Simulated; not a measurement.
# C6H2CaF3O: relaxing the atoms and harmonic vibrations

Aim: for C6H2CaF3O, 2 runs in a chain (relaxing the atoms and harmonic vibrations).

Program: an electronic-structure code. Level of theory: DFT unrestricted PBE0, Gaussian basis def2-SVP. These are calculated values, not measurements.

### Step 1. The starting structure

Bond lengths: O1–C2 1.320 Å, C2–C3 1.392 Å, C3–C4 1.394 Å, C4–F5 1.340 Å, C4–C6 1.390 Å, C6–F7 1.340 Å, C6–C8 1.389 Å, C8–F9 1.340 Å, C2–C10 1.392 Å, C8–C10 1.392 Å, O1–Ca11 2.000 Å, C3–H12 1.084 Å, C10–H13 1.085 Å. Angles (14 of 19 angles, heavy atoms first): O1–C2–C3 119.4°, O1–C2–C10 119.6°, C3–C2–C10 120.9°, C2–O1–Ca11 180.0°, C2–C3–C4 118.9°, C3–C4–F5 119.0°, C3–C4–C6 120.8°, F5–C4–C6 120.1°, C4–C6–F7 120.2°, C4–C6–C8 119.5°, F7–C6–C8 120.3°, C6–C8–F9 120.1°, C6–C8–C10 120.6°, F9–C8–C10 119.3°.

Structure file:

```xyz
13

O     0.0000    0.0000    2.7047
C     0.0000    0.0000    1.3847
C     0.0000   -1.2123    0.7008
C     0.0000   -1.1992   -0.6926
F     0.0000   -2.3647   -1.3544
C     0.0000    0.0005   -1.3937
F     0.0000   -0.0017   -2.7342
C     0.0000    1.2009   -0.6955
F     0.0000    2.3652   -1.3591
C     0.0000    1.2101    0.6963
Ca    0.0000    0.0000    4.7047
H     0.0000   -2.1652    1.2184
H     0.0000    2.1541    1.2320
```

### Step 2. Relaxing the atoms: C6H2CaF3O

File input.yaml:

```yaml
relax:
  f_tol: 0.001
  max_steps: 200
crystal:
  periodic: [false, false, false]
  atoms:
    - { symbol: O, position_ang: [0.0, 0.0, 2.704716] }
    - { symbol: C, position_ang: [0.0, 0.0, 1.384716] }
    - { symbol: C, position_ang: [-1.0e-06, -1.212306, 0.700807] }
    - { symbol: C, position_ang: [-1.0e-06, -1.199176, -0.692647] }
    - { symbol: F, position_ang: [1.0e-05, -2.364726, -1.35436] }
    - { symbol: C, position_ang: [2.0e-06, 0.000504, -1.393746] }
    - { symbol: F, position_ang: [4.0e-06, -0.001746, -2.73418] }
    - { symbol: C, position_ang: [-2.0e-06, 1.200872, -0.695467] }
    - { symbol: F, position_ang: [2.0e-06, 2.36517, -1.359092] }
    - { symbol: C, position_ang: [0.0, 1.210107, 0.696339] }
    - { symbol: Ca, position_ang: [0.0, 0.0, 4.704716] }
    - { symbol: H, position_ang: [3.0e-06, -2.165185, 1.218388] }
    - { symbol: H, position_ang: [1.0e-06, 2.154136, 1.231976] }
magnetization:
  spin_polarized: true
  initial_magnetization: 1
basis:
  gaussian: { orbitals: def2-SVP }
hamiltonian:
  xc: pbe0
```

Launch:

```
> dft run input.yaml --threads 8 --pin off --max-ram 16384MiB --backend cpu --events-out ev --progress --plain --runs-dir out
```

Standard output (excerpt; [...] marks lines left out):

```text
Warning: RAYON_NUM_THREADS=8 ignored (pool sized by the plan → 8); use --threads N
[...]
Functional definition: PBE0
[...]
1990 factors; integrals over basis functions are off by at most 4.1e-4 eV
[...]
mean field -34853.94052631 eV, -1280.8586894926 hartree, gradient 4.6e-5 eV, S^2 0.750176; 0 other end points of the search recorded, 0 dependent functions left out
[...]
reference -34853.94057687 eV, -1280.8586913504 hartree; 47, 46 occupied and 127, 128 virtual orbitals, 1990 factors
relax step   1: F+E_penalty+E_count = -34853.94052631 eV  Δ(F+E_penalty+E_count) = +0.000e0 eV  max|allowed force component| = 1.173e0 eV/Å  Δτ_max = 0.0000 Å  (41 SCF iters, accepted)
[...]
relax step   5: F+E_penalty+E_count = -34853.99085305 eV  Δ(F+E_penalty+E_count) = -1.234e-5 eV  max|allowed force component| = 2.599e-3 eV/Å  Δτ_max = 0.0011 Å  (29 SCF iters, accepted)
[...]
relax step   6: F+E_penalty+E_count = -34853.99085351 eV  Δ(F+E_penalty+E_count) = -4.621e-7 eV  max|allowed force component| = 4.386e-4 eV/Å  Δτ_max = 0.0002 Å  (26 SCF iters, accepted)
1990 factors; integrals over basis functions are off by at most 4.2e-4 eV
[...]
mean field -34853.99085351 eV, -1280.8605389831 hartree, gradient 2.6e-5 eV, S^2 0.750175; 1 other end points of the search recorded, 0 dependent functions left out
[...]
reference -34853.99090395 eV, -1280.8605408368 hartree; 47, 46 occupied and 127, 128 virtual orbitals, 1990 factors
Total energy: -34853.99090395 eV, -1280.8605408368 hartree
Atom 0 at    -0.000007    -0.001524     2.732762 Å, force     0.000010    -0.000003     0.000008 eV/Å
Atom 1 at    -0.000001    -0.001208     1.413079 Å, force     0.000014    -0.000007     0.000439 eV/Å
Atom 2 at     0.000003    -1.210509     0.691771 Å, force    -0.000008    -0.000066    -0.000191 eV/Å
Atom 3 at     0.000005    -1.193799    -0.694619 Å, force    -0.000025     0.000196    -0.000345 eV/Å
Atom 4 at     0.000004    -2.336928    -1.372891 Å, force     0.000011    -0.000070     0.000139 eV/Å
Atom 5 at     0.000002    -0.000530    -1.414197 Å, force     0.000030     0.000034     0.000033 eV/Å
Atom 6 at     0.000004    -0.000211    -2.742806 Å, force    -0.000007     0.000002     0.000332 eV/Å
Atom 7 at     0.000003     1.192395    -0.694046 Å, force    -0.000020    -0.000231    -0.000370 eV/Å
Atom 8 at    -0.000000     2.335848    -1.371771 Å, force     0.000009     0.000076     0.000138 eV/Å
Atom 9 at     0.000001     1.208440     0.692353 Å, force    -0.000010     0.000078    -0.000211 eV/Å
Atom 10 at     0.000003    -0.002006     4.747067 Å, force    -0.000003     0.000002    -0.000121 eV/Å
Atom 11 at     0.000003    -2.168822     1.212212 Å, force     0.000000    -0.000124     0.000073 eV/Å
Atom 12 at    -0.000001     2.166504     1.213253 Å, force    -0.000000     0.000114     0.000076 eV/Å
Dipole moment:     0.000002    -0.000348     1.460211 e Å
```

Wall time 45 s (8 threads of Intel Xeon at 2.70GHz, shared host); peak memory 1.1 GiB.

Relaxation path:

| step | energy from step 1 (eV) | largest force component (eV/Å) |
| --- | --- | --- |
| 1 | 0.0000 | 1.1728 |
| 2 | -0.0421 | 0.5814 |
| 3 | -0.0502 | 0.0953 |
| 4 | -0.0503 | 0.0258 |
| 5 | -0.0503 | 0.0026 |
| 6 | -0.0503 | 0.0004 |

Step 1 is the start.

Before: Bond lengths: O1–C2 1.320 Å, C2–C3 1.392 Å, C3–C4 1.394 Å, C4–F5 1.340 Å, C4–C6 1.390 Å, C6–F7 1.340 Å, C6–C8 1.389 Å, C8–F9 1.340 Å, C2–C10 1.392 Å, C8–C10 1.392 Å, O1–Ca11 2.000 Å, C3–H12 1.084 Å, C10–H13 1.085 Å. Angles (14 of 19 angles, heavy atoms first): O1–C2–C3 119.4°, O1–C2–C10 119.6°, C3–C2–C10 120.9°, C2–O1–Ca11 180.0°, C2–C3–C4 118.9°, C3–C4–F5 119.0°, C3–C4–C6 120.8°, F5–C4–C6 120.1°, C4–C6–F7 120.2°, C4–C6–C8 119.5°, F7–C6–C8 120.3°, C6–C8–F9 120.1°, C6–C8–C10 120.6°, F9–C8–C10 119.3°.

After: Bond lengths: O1–C2 1.320 Å, C2–C3 1.408 Å, C3–C4 1.386 Å, C4–F5 1.329 Å, C4–C6 1.393 Å, C6–F7 1.329 Å, C6–C8 1.393 Å, C8–F9 1.329 Å, C2–C10 1.408 Å, C8–C10 1.386 Å, O1–Ca11 2.014 Å, C3–H12 1.091 Å, C10–H13 1.091 Å. Angles (14 of 19 angles, heavy atoms first): O1–C2–C3 120.8°, O1–C2–C10 120.8°, C3–C2–C10 118.4°, C2–O1–Ca11 180.0°, C2–C3–C4 120.1°, C3–C4–F5 120.0°, C3–C4–C6 121.8°, F5–C4–C6 118.2°, C4–C6–F7 121.1°, C4–C6–C8 117.8°, F7–C6–C8 121.1°, C6–C8–F9 118.2°, C6–C8–C10 121.8°, F9–C8–C10 120.0°.

### Step 3. Harmonic vibrations

It takes the final geometry of step 2.

File input.yaml:

```yaml
crystal:
  periodic: [false, false, false]
  atoms:
    - { symbol: O, position_ang: [-6.9e-06, -0.00152449, 2.73276204] }
    - { symbol: C, position_ang: [-1.3e-06, -0.00120767, 1.41307948] }
    - { symbol: C, position_ang: [3.37e-06, -1.21050898, 0.69177107] }
    - { symbol: C, position_ang: [5.24e-06, -1.19379861, -0.69461948] }
    - { symbol: F, position_ang: [3.99e-06, -2.33692787, -1.37289136] }
    - { symbol: C, position_ang: [1.64e-06, -0.00052975, -1.41419708] }
    - { symbol: F, position_ang: [3.62e-06, -0.00021068, -2.74280646] }
    - { symbol: C, position_ang: [2.73e-06, 1.19239458, -0.69404594] }
    - { symbol: F, position_ang: [-3.9e-07, 2.33584766, -1.37177142] }
    - { symbol: C, position_ang: [1.36e-06, 1.20843994, 0.6923525] }
    - { symbol: Ca, position_ang: [2.91e-06, -0.00200579, 4.74706721] }
    - { symbol: H, position_ang: [2.54e-06, -2.16882242, 1.21221245] }
    - { symbol: H, position_ang: [-8.2e-07, 2.16650409, 1.21325299] }
magnetization:
  spin_polarized: true
  initial_magnetization: 1
basis:
  gaussian: { orbitals: def2-SVP }
hamiltonian:
  xc: pbe0
phonons: {}
```

Launch:

```
> dft run input.yaml --threads 8 --pin off --max-ram 16384MiB --backend cpu --events-out ev --progress --plain --runs-dir out
```

Standard output (excerpt; [...] marks lines left out):

```text
Warning: RAYON_NUM_THREADS=8 ignored (pool sized by the plan → 8); use --threads N
[...]
[... 1 set-up line as earlier in the session ...]
[...]
1990 factors; integrals over basis functions are off by at most 2.9e-4 eV
[...]
mean field -34853.99085081 eV, -1280.8605388836 hartree, gradient 3.7e-5 eV, S^2 0.750175; 2 other end points of the search recorded, 0 dependent functions left out
[...]
reference -34853.99090125 eV, -1280.8605407373 hartree; 47, 46 occupied and 127, 128 virtual orbitals, 1990 factors
[...]
1990 factors; integrals over basis functions are off by at most 2.9e-4 eV
mean field -34853.99083909 eV, -1280.8605384530 hartree, gradient 2.8e-6 eV, S^2 0.750175; 0 other end points of the search recorded, 0 dependent functions left out
[...]
reference -34853.99088953 eV, -1280.8605403067 hartree; 47, 46 occupied and 127, 128 virtual orbitals, 1990 factors
[...]
1990 factors; integrals over basis functions are off by at most 2.9e-4 eV
mean field -34853.99062172 eV, -1280.8605304650 hartree, gradient 3.1e-6 eV, S^2 0.750175; 0 other end points of the search recorded, 0 dependent functions left out
[...]
reference -34853.99067217 eV, -1280.8605323187 hartree; 47, 46 occupied and 127, 128 virtual orbitals, 1990 factors
[...]
1990 factors; integrals over basis functions are off by at most 2.9e-4 eV
mean field -34853.99084326 eV, -1280.8605386064 hartree, gradient 2.0e-6 eV, S^2 0.750175; 0 other end points of the search recorded, 0 dependent functions left out
[...]
reference -34853.99089370 eV, -1280.8605404600 hartree; 47, 46 occupied and 127, 128 virtual orbitals, 1990 factors
[...]
1990 factors; integrals over basis functions are off by at most 2.9e-4 eV
mean field -34853.99084321 eV, -1280.8605386044 hartree, gradient 2.0e-6 eV, S^2 0.750175; 0 other end points of the search recorded, 0 dependent functions left out
[...]
reference -34853.99089365 eV, -1280.8605404581 hartree; 47, 46 occupied and 127, 128 virtual orbitals, 1990 factors
```

### Step 4. The output, continued

The log, continued (excerpt; [...] marks lines left out):

```text
[...]
1990 factors; integrals over basis functions are off by at most 2.9e-4 eV
[...]
mean field -34853.99074088 eV, -1280.8605348438 hartree, gradient 2.2e-6 eV, S^2 0.750175; 0 other end points of the search recorded, 0 dependent functions left out
[...]
reference -34853.99079132 eV, -1280.8605366976 hartree; 47, 46 occupied and 127, 128 virtual orbitals, 1990 factors
[...]
1990 factors; integrals over basis functions are off by at most 2.9e-4 eV
mean field -34853.99074209 eV, -1280.8605348885 hartree, gradient 2.2e-6 eV, S^2 0.750175; 0 other end points of the search recorded, 0 dependent functions left out
[...]
reference -34853.99079253 eV, -1280.8605367422 hartree; 47, 46 occupied and 127, 128 virtual orbitals, 1990 factors
[...]
1990 factors; integrals over basis functions are off by at most 2.9e-4 eV
[...]
Atom 6 at     0.000004    -0.000211    -2.742806 Å, force    -0.000007    -0.000000     0.000331 eV/Å
Atom 7 at     0.000003     1.192395    -0.694046 Å, force    -0.000023    -0.000210    -0.000354 eV/Å
Atom 8 at    -0.000000     2.335848    -1.371771 Å, force     0.000010     0.000072     0.000134 eV/Å
Atom 9 at     0.000001     1.208440     0.692353 Å, force    -0.000009     0.000072    -0.000202 eV/Å
Atom 10 at     0.000003    -0.002006     4.747067 Å, force    -0.000003     0.000000    -0.000120 eV/Å
Atom 11 at     0.000003    -2.168822     1.212212 Å, force    -0.000000    -0.000117     0.000075 eV/Å
Atom 12 at    -0.000001     2.166504     1.213253 Å, force    -0.000000     0.000117     0.000075 eV/Å
Dipole moment:     0.000002    -0.000350     1.460212 e Å
Vibrations: 56.78 57.78 148.16 226.73 261.77 269.93 275.50 315.66 370.39 371.26 504.63 519.16 594.49 650.10 664.21 671.25 695.71 819.42 847.68 851.40 1024.73 1103.47 1194.31 1226.05 1291.60 1368.63 1493.98 1511.52 1598.86 1680.70 1723.87 3243.53 3243.83 cm⁻¹, zero-point energy 1.914135 eV
```

It took 3 min on 8 threads of Intel Xeon at 2.70GHz, shared host; peak memory 1.1 GiB.

Harmonic frequencies from the force constants, with rigid motions projected out (i: imaginary):

| mode | cm⁻¹ |
| --- | --- |
| 1 | 57 |
| 2 | 58 |
| 3 | 148 |
| 4 | 227 |
| 5 | 262 |
| 6 | 270 |
| 7 | 276 |
| 8 | 316 |
| 9 | 370 |
| 10 | 371 |
| 11 | 505 |
| 12 | 519 |
| 13 | 595 |
| 14 | 650 |
| 15 | 664 |
| 16 | 671 |
| 17 | 696 |
| 18 | 820 |
| 19 | 848 |
| 20 | 852 |
| 21 | 1025 |
| 22 | 1104 |
| 23 | 1195 |
| 24 | 1226 |
| 25 | 1292 |
| 26 | 1369 |
| 27 | 1495 |
| 28 | 1512 |
| 29 | 1599 |
| 30 | 1681 |
| 31 | 1725 |
| 32 | 3244 |
| 33 | 3244 |

### Step 5. Summary of results

| step | energy above the lowest (eV) | charge | 2S+1 typed | ⟨S²⟩ | dipole (D) | time |
| --- | --- | --- | --- | --- | --- | --- |
| 2 | 0.000 | 0 | 2 | 0.75 | 7.01 | 45 s |
| 3 | 0.000 | 0 | 2 | 0.75 | 7.01 | 3 min |

```
                     quantity            value
harmonic frequencies (step 3)  57 to 3244 cm⁻¹
   zero-point energy (step 3)         1.915 eV
```

In words: In step 3 all modes are real: a minimum.
